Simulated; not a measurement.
## CH₄BF₂Sb, SMILES FB(F)[CH2][SbH2]: energies of removing a hydrogen, step by step

Computed with the DFT code, driven from Python.

The cells in order, each with its output:

**Cell 1**
```python
import dft as az
from ase import Atoms
```

**Cell 2**
```python
def energy(molecule, charge=0, unpaired=0):
    calc = (
        molecule.calculation()
        .basis(gaussian="def2-TZVP")
        .correlation("mp2")
    )
    if charge:
        calc = calc.charge(charge)
    if unpaired:
        calc = calc.spin("collinear", total=unpaired)
    return calc.run().report["free_energy_ev"]

def without(molecule, index):
    rest = az.Crystal.molecule()
    for i, site in enumerate(molecule.cartesian_sites):
        if i != index:
            rest = rest.atom(site.symbol, site.position_ang)
    return rest
```

**Cell 3**
```python
atoms = Atoms(["F", "B", "F", "C", "Sb", "H", "H", "H", "H"], positions=[
    [2.4025, -0.1954, 0.4072],
    [1.0724, -0.45, -0.2103],
    [0.7201, -1.8059, -0.5869],
    [0.1255, 0.7366, -0.5225],
    [-1.7925, 0.4187, 0.5591],
    [0.4956, 1.7122, -0.2174],
    [-0.1392, 0.7503, -1.6027],
    [-1.8715, -1.2388, 0.0618],
    [-0.9243, 0.026, 2.0946],
])
molecule = az.Crystal.molecule_from_ase(atoms)

whole = energy(molecule, 0)
hydrogen = energy(az.Crystal.molecule().atom("H", (0, 0, 0)), 0, 1)
print(f"E(molecule) = {whole:.5f} eV, E(H) = {hydrogen:.5f} eV")
for index in [6, 8]:
    radical = energy(without(molecule, index), 0, 1)
    print(f"H{index}: homolysis {(radical + hydrogen - whole):.3f} eV")
    anion = energy(without(molecule, index), -1)
    print(f"H{index}: loss of a proton {(anion - whole):.3f} eV")
```
Output:
```text
E(molecule) = -13723.52308 eV, E(H) = -13.60052 eV
H6: homolysis 4.894 eV
H6: loss of a proton 16.145 eV
H8: homolysis 2.726 eV
H8: loss of a proton 14.846 eV
```

Notes:
- Total energies depend on the basis set; only differences at equal settings carry meaning.
- The geometry is a force-field or estimated start, not a minimum of this method, and the basis set is short of its limit. All parts are taken at fixed geometry, without zero-point energy.
- def2 sets replace the cores of elements past krypton by effective core potentials.
- The spin-orbit lowering of heavy atoms is left out.
- Anions want diffuse functions, which this basis lacks.
- Hardware and time: 41 s on 1 thread of Intel(R) Xeon(R) Platinum 8488C (Sapphire Rapids) (shared host), peak memory 0.59 GiB.

(Lines on the test bed's own set-up are left out of the output.)
